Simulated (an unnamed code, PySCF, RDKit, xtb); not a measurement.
**CuAlGeH3F: a search for the lowest isomer**

Only the formula CuAlGeH3F is given. Aim: find the structure of lowest free energy at 1000 K, then its properties.

Plan: many cheap relaxations first (GFN2-xTB), then density-functional screening, relaxation at B3LYP-D3(BJ)/def2-SVP, vibrations and a final energy. The numbers are computed, not measured.

7 further runs of the same task are left out: 7 set aside as unsound or not needed.

## Step 1: Candidates

All bonding patterns within simple valence rules are listed by program: one Lewis structure each, at most two rings and one unusual centre or charged pair. O–O, O–halogen and N–halogen bonds and N–N–N chains are not drawn. That gives 17 candidates.

c058 [F][AlH][Cu-][GeH2+]; c084 [F][GeH+][AlH2-][Cu]; c119 [F][GeH+][Cu-][AlH2]; c141 [F][Ge+]([AlH3-])[Cu]; c265 [F][Ge+]([AlH2])[CuH-]; c492 [F][AlH][GeH2][Cu]; c572 [F][Cu-][GeH+][AlH2]; c715 [F][GeH2][Al+][CuH-]; c738 [F][Al@H-]([Cu])[GeH2+]; c808 [F][GeH2][AlH][Cu]; c853 [F][Ge@H]([AlH2])[Cu]; c866 [F][GeH2][Cu-][AlH+]; c877 [F][AlH2-][GeH+][Cu]; c916 [F][AlH][GeH+][CuH-]; c959 [F][Al+][Cu-][GeH3]; c985 [F][Cu-][Al+][GeH3]; c990 [F][Al]([Cu])[GeH3].

Candidates are built by distance geometry, with a force field where one applies, in up to four conformers (letters a to d). 10 starts with atoms placed at random are added, to find patterns that the rules miss.

## Step 2: First filter: tight binding

All 61 starts are relaxed the same way. One of them, c853a (enumerated, embedded by distance geometry and UFF), in full:

File start.xyz:

```xyz
7
c853a
Al     0.734285    -0.639908    -0.135732
Cu     2.747268     1.723498    -3.203314
F      0.115772    -0.688333    -3.525707
Ge     1.542941    -0.492900    -2.446882
H      2.537820    -1.641033    -2.723772
H      1.813510    -0.591576     1.079239
H     -0.842380    -0.940902     0.193895
```

The run is started by

```
$ xtb start.xyz --gfn 2 --opt
```

The program printed (excerpt; [...] marks lines left out):

```text
* xtb version 6.7.1
[...]
          :  # basis functions                  37          :
[...]
          :  # electrons                        28          :
[...]
          :  Hamiltonian                  GFN2-xTB          :
[...]
          :  net charge                          0          :
          :  unpaired electrons                  0          :
[...]
   *** convergence criteria satisfied after 15 iterations ***
[...]
   *** GEOMETRY OPTIMIZATION CONVERGED AFTER 48 ITERATIONS ***
[...]
   *** convergence criteria satisfied after 3 iterations ***
[...]
         ::                     SUMMARY                     ::
         :::::::::::::::::::::::::::::::::::::::::::::::::::::
         :: total energy             -13.213021065484 Eh    ::
         :: gradient norm              0.000698896273 Eh/a0 ::
         :: HOMO-LUMO gap              2.185820965663 eV    ::
         ::.................................................::
         :: SCC energy               -13.232454055198 Eh    ::
         :: -> isotropic ES            0.019487039559 Eh    ::
         :: -> anisotropic ES          0.001730653311 Eh    ::
         :: -> anisotropic XC         -0.012601556910 Eh    ::
         :: -> dispersion             -0.005866100119 Eh    ::
         :: repulsion energy           0.019432989714 Eh    ::
         :: add. restraining           0.000000000000 Eh    ::
         :: total charge               0.000000000000 e     ::
         :::::::::::::::::::::::::::::::::::::::::::::::::::::
[...]
        14        2.0000           -0.3522174              -9.5843 (HOMO)
        15                         -0.2718900              -7.3985 (LUMO)
[...]
          | TOTAL ENERGY              -13.213021065484 Eh   |
          | GRADIENT NORM               0.000698896273 Eh/α |
          | HOMO-LUMO GAP               2.185820965663 eV   |
           -------------------------------------------------
[...]
```

## Step 3: What the search left

61 of the 61 relaxations converged; 12 ended on a minimum already found. 49 distinct structures remain, the lowest 22 here:

```
label             start                  SMILES after     spin  energy (kcal/mol)           note
 c646            random          [F][Al][GeH][CuH2] ‡  singlet                0.0               
 c550            random        [F][Al]([CuH])[GeH2] ‡  singlet                1.6               
c715b             drawn        [F][Al]([CuH])[GeH2] ‡  singlet                1.6  bonds changed
c715c             drawn        [F][Al]([CuH])[GeH2] ‡  singlet                1.9  bonds changed
c058b             drawn    [F][AlH]12[H][GeH]1[Cu]2 ‡  singlet                7.2      H-bridged
 c180  random and drawn    [F][AlH]12[H][GeH]1[Cu]2 ‡  singlet                7.2      H-bridged
 c406            random        [F][AlH]1[CuH][GeH]1 ‡  singlet                9.2               
 c410            random        [GeH2][Al]1[F][CuH]1 ‡  singlet               10.0               
c738b             drawn        [F][AlH]1[CuH][GeH]1 ‡  singlet               14.1  bonds changed
c916c             drawn          [F][AlH][GeH][CuH] ‡  singlet               14.6               
c916a             drawn          [F][AlH][GeH][CuH] ‡  singlet               14.7               
c916b             drawn          [F][AlH][GeH][CuH] ‡  singlet               15.0               
c916d             drawn          [F][AlH][GeH][CuH] ‡  singlet               15.5               
 c149            random  [F][Al]1([Cu])[H][GeH][H]1 ‡  singlet               18.5      H-bridged
c959a             drawn           [F][Al][Cu][GeH3] ‡  singlet               19.6               
c959d             drawn           [F][Al][Cu][GeH3] ‡  singlet               20.1               
c877d             drawn      [F][AlH]1[H][Cu][GeH]1 ‡  singlet               20.3  bonds changed
c877b             drawn          [F][AlH][GeH][CuH] ‡  singlet               21.2  bonds changed
c877c             drawn          [F][AlH][GeH][CuH] ‡  singlet               21.3  bonds changed
c877a             drawn      [F][AlH]1[H][Cu][GeH]1 ‡  singlet               22.1      H-bridged
c959c             drawn           [F][Al][Cu][GeH3] ‡  singlet               22.6               
c119b             drawn         [F][Ge]1[AlH3][Cu]1 ‡  singlet               25.0  bonds changed
```

‡ marks the bonded skeleton alone, with all bonds drawn single: no Lewis structure was assigned that passes a check against the bond lengths.

## Step 4: Second filter: single points

A choice of the minima (the low ones first, few conformers of a pattern, up to a cap) and the lowest that fell apart get a single point at r2SCAN-D4/def2-SVP on the tight-binding geometry, and one at HF/STO-3G for comparison. The lowest singlets are also tried as triplets at the same geometry (label ending in t). Within 40 kcal/mol but not screened, among others: c916b, c916d, c877d, c877b, c877c, c959c, c330, c058a, c058c, c058d and 12 more. The first, c646:

File input.yaml:

```yaml
crystal:
  periodic: [false, false, false]
  atoms:
    - {symbol: Al, position_ang: [-0.394145, 0.638259, 0.943657]}
    - {symbol: Cu, position_ang: [-0.192595, -0.110385, -1.888041]}
    - {symbol: F, position_ang: [-0.147475, 2.134751, 1.592490]}
    - {symbol: Ge, position_ang: [-0.816652, -1.554496, 0.059821]}
    - {symbol: H, position_ang: [-1.582099, 0.169953, -2.393511]}
    - {symbol: H, position_ang: [1.190326, -0.375568, -1.389102]}
    - {symbol: H, position_ang: [0.635430, -1.760936, 0.797936]}
basis:
  gaussian:
    orbitals: def2-SVP
hamiltonian:
  xc: {name: r2SCAN}
  dispersion: d4
scf:
  lower_state_search: off
output: {orbitals: {seedname: orbitals}}
```

The run is started by

```
$ dft run input.yaml --threads 2 --pin off --max-ram 4350MiB --events-out events.jsonl --progress --plain --runs-dir runs
```

The program printed (excerpt; [...] marks lines left out):

```text
Warning: RAYON_NUM_THREADS=2 ignored (pool sized by the plan → 2); use --threads N
Functional definition: r2SCAN
  name "r2SCAN"
[...]
1250 factors; their error is unknown
[...]
mean field -110501.91259354 eV, -4060.8703869260 hartree, gradient 2.7e-6 eV, S^2 0.000000; 0 other end points of the search recorded, 0 dependent functions left out
reference -110501.91261197 eV, -4060.8703876032 hartree; 43, 43 occupied and 67, 67 virtual orbitals, 1250 factors
Total energy: -110501.95456242 eV, -4060.8719292538 hartree
Checks for a lower state left out: stability, starts, cluster_reference, orbital_swaps, neighbouring_geometries, increment
```

Wall time 2.8 s (2 threads of Intel Xeon Platinum 8488C (Sapphire Rapids), shared host).

Relative energies in kcal/mol, each column from its lowest structure that stays in one piece:

```
 label                        SMILES     spin  GFN2-xTB  HF/STO-3G  r2SCAN-D4/def2-SVP
  c180    [F][AlH]12[H][GeH]1[Cu]2 ‡  singlet       7.2       72.6                 0.0
 c058b    [F][AlH]12[H][GeH]1[Cu]2 ‡  singlet       7.2       72.5                 0.1
 c959a           [F][Al][Cu][GeH3] ‡  singlet      19.6        0.0                 3.4
 c959d           [F][Al][Cu][GeH3] ‡  singlet      20.1        0.3                 3.4
  c149  [F][Al]1([Cu])[H][GeH][H]1 ‡  singlet      18.5       70.9                 9.2
 c738b        [F][AlH]1[CuH][GeH]1 ‡  singlet      14.1       58.5                16.7
 c715b        [F][Al]([CuH])[GeH2] ‡  singlet       1.6       64.6                24.8
 c715c        [F][Al]([CuH])[GeH2] ‡  singlet       1.9       64.4                25.2
  c550        [F][Al]([CuH])[GeH2] ‡  singlet       1.6       66.8                25.2
 c877a      [F][AlH]1[H][Cu][GeH]1 ‡  singlet      22.1       57.3                26.4
  c406        [F][AlH]1[CuH][GeH]1 ‡  singlet       9.2       45.8                28.1
  c410        [GeH2][Al]1[F][CuH]1 ‡  singlet      10.0       94.5                29.0
 c916a          [F][AlH][GeH][CuH] ‡  singlet      14.7       10.9                31.2
 c916c          [F][AlH][GeH][CuH] ‡  singlet      14.6       15.0                31.5
  c646          [F][Al][GeH][CuH2] ‡  singlet       0.0       36.5                35.3
 c119b         [F][Ge]1[AlH3][Cu]1 ‡  singlet      25.0      128.0                35.7
 c180t    [F][AlH]12[H][GeH]1[Cu]2 ‡  triplet         –          –                54.5
c959at           [F][Al][Cu][GeH3] ‡  triplet         –          –                70.1
  c167     [F][Cu][Al][GeH].[H][H] ‡  singlet     103.4      165.0                92.2
```

‡ marks the bonded skeleton alone, with all bonds drawn single: no Lewis structure was assigned that passes a check against the bond lengths.

Measured from c180, GFN2-xTB misplaces c646 by 43 kcal/mol against r2SCAN-D4/def2-SVP, so minima dropped on its energies alone could hide the lowest isomer.

## Step 5: Patterns that tight binding lost

Some ordinary bonding patterns rearranged or fell apart under GFN2-xTB. Their starts are relaxed at r2SCAN-D4/def2-SVP instead (label ending in r). The first, c808ar:

File input.yaml:

```yaml
crystal:
  periodic: [false, false, false]
  atoms:
    - {symbol: Al, position_ang: [0.511474, 0.129241, -2.210254]}
    - {symbol: Cu, position_ang: [2.329831, -0.394766, -3.888357]}
    - {symbol: F, position_ang: [-0.385640, 2.722720, -0.144593]}
    - {symbol: Ge, position_ang: [0.858597, 2.394049, -1.328409]}
    - {symbol: H, position_ang: [0.770028, 3.438387, -2.467970]}
    - {symbol: H, position_ang: [2.228730, 2.503165, -0.618040]}
    - {symbol: H, position_ang: [-0.679822, -0.750503, -1.679946]}
basis:
  gaussian: {orbitals: def2-SVP}
hamiltonian: {xc: r2scan, dispersion: d4}
scf: {lower_state_search: "off"}
relax: {f_tol: 0.01}
output: {orbitals: {seedname: orbitals}}
```

The run is started by

```
$ dft run input.yaml --threads 2 --pin off --max-ram 4350MiB --events-out events.jsonl --progress --plain --runs-dir runs
```

The program printed (excerpt; [...] marks lines left out):

```text
Warning: RAYON_NUM_THREADS=2 ignored (pool sized by the plan → 2); use --threads N
[...]
[... 2 set-up lines as earlier in the session ...]
[...]
1250 factors; their error is unknown
[...]
mean field -110501.70342851 eV, -4060.8627002528 hartree, gradient 1.2e-6 eV, S^2 0.000000; 0 other end points of the search recorded, 0 dependent functions left out
[...]
reference -110501.70344413 eV, -4060.8627008270 hartree; 43, 43 occupied and 67, 67 virtual orbitals, 1250 factors
[...]
Atom 3 at     0.875477     2.380488    -1.340420 Å, force    -0.002186     0.001427     0.002154 eV/Å
Atom 4 at     0.772507     3.527934    -2.376754 Å, force    -0.000108    -0.000243    -0.001025 eV/Å
Atom 5 at     2.203387     2.618205    -0.577982 Å, force     0.001067    -0.000749     0.000099 eV/Å
Atom 6 at    -0.604260    -0.786633    -1.764274 Å, force    -0.000688     0.001050     0.001011 eV/Å
Dipole moment:     0.660994    -0.502216    -0.780063 e Å
Checks for a lower state left out: stability, starts, cluster_reference, orbital_swaps, neighbouring_geometries, increment
```

Run time: 28 s. Hardware: 2 threads of Intel Xeon Platinum 8488C (Sapphire Rapids), shared host.

Energies at r2SCAN-D4/def2-SVP after that relaxation, from the lowest structure of the screen (which was not relaxed at this level):

```
 label                  SMILES     spin  energy (kcal/mol)
c808ar      [F][GeH2][AlH][Cu]  singlet               33.6
c853ar  [F][GeH]1[AlH2][Cu]1 ‡  singlet               26.1
```

‡ marks the bonded skeleton alone, with all bonds drawn single: no Lewis structure was assigned that passes a check against the bond lengths.

## Step 6: Relaxing the best candidates

6 candidates are relaxed at B3LYP-D3(BJ)/def2-SVP (chosen among the lowest in one piece). The first, c180:

File input.yaml:

```yaml
crystal:
  periodic: [false, false, false]
  atoms:
    - {symbol: Al, position_ang: [0.154396, 0.218985, 0.795823]}
    - {symbol: Cu, position_ang: [-1.577897, 0.972340, -0.724633]}
    - {symbol: F, position_ang: [0.170916, 1.314150, 2.046802]}
    - {symbol: Ge, position_ang: [0.542950, 0.553351, -1.777626]}
    - {symbol: H, position_ang: [1.502163, 0.610418, -0.196012]}
    - {symbol: H, position_ang: [0.408329, -0.994242, -1.352952]}
    - {symbol: H, position_ang: [0.168303, -1.215692, 1.395897]}
basis:
  gaussian:
    orbitals: def2-SVP
hamiltonian:
  xc: {name: B3LYP}
  dispersion: d3bj
scf:
  lower_state_search: "off"
relax:
  f_tol: 0.003
```

The run is started by

```
$ dft run input.yaml --threads 2 --pin off --max-ram 4350MiB --events-out events.jsonl --progress --plain --runs-dir runs
```

The program printed (excerpt; [...] marks lines left out):

```text
Warning: RAYON_NUM_THREADS=2 ignored (pool sized by the plan → 2); use --threads N
[...]
Functional definition: B3LYP
  name "B3LYP"
[...]
1187 factors; integrals over basis functions are off by at most 4.0e-4 eV
[...]
mean field -110508.90171096 eV, -4061.1272322538 hartree, gradient 4.2e-6 eV, S^2 0.000000; 0 other end points of the search recorded, 0 dependent functions left out
[...]
Atom 3 at     0.579826     0.577371    -1.748204 Å, force     0.000841    -0.000408     0.000626 eV/Å
Atom 4 at     1.419149     0.615170    -0.264428 Å, force    -0.000247     0.000171    -0.001855 eV/Å
Atom 5 at     0.430134    -1.005822    -1.527763 Å, force     0.000082     0.000113    -0.000315 eV/Å
Atom 6 at     0.172919    -1.294034     1.515027 Å, force    -0.000436    -0.000838     0.000150 eV/Å
Dipole moment:    -0.587545     0.067377    -0.458551 e Å
Checks for a lower state left out: stability, starts, cluster_reference, orbital_swaps, neighbouring_geometries, increment
```

Wall time 45 s (2 threads of Intel Xeon Platinum 8488C (Sapphire Rapids), shared host).

Energy change by step (eV): 0.0000, -0.1335, -0.1647, -0.1684, -0.1701, -0.1712, -0.1715, -0.1717, -0.1717, -0.1717, -0.1717.

After the run. Bond lengths: Al1–Cu2 2.493 Å, Al1–F3 1.683 Å, Cu2–Ge4 2.391 Å, Ge4–H5 1.705 Å, Ge4–H6 1.605 Å, Al1–H7 1.578 Å. Angles: Al1–Cu2–Ge4 67.9°, Cu2–Al1–F3 102.3°, Cu2–Al1–H7 125.2°, F3–Al1–H7 115.3°, Cu2–Ge4–H5 93.7°, Cu2–Ge4–H6 91.7°, H5–Ge4–H6 87.0°. H5 bridges Ge4 and Al1 (1.705 and 1.799 Å).

(Part 1 of 3 ends here.)
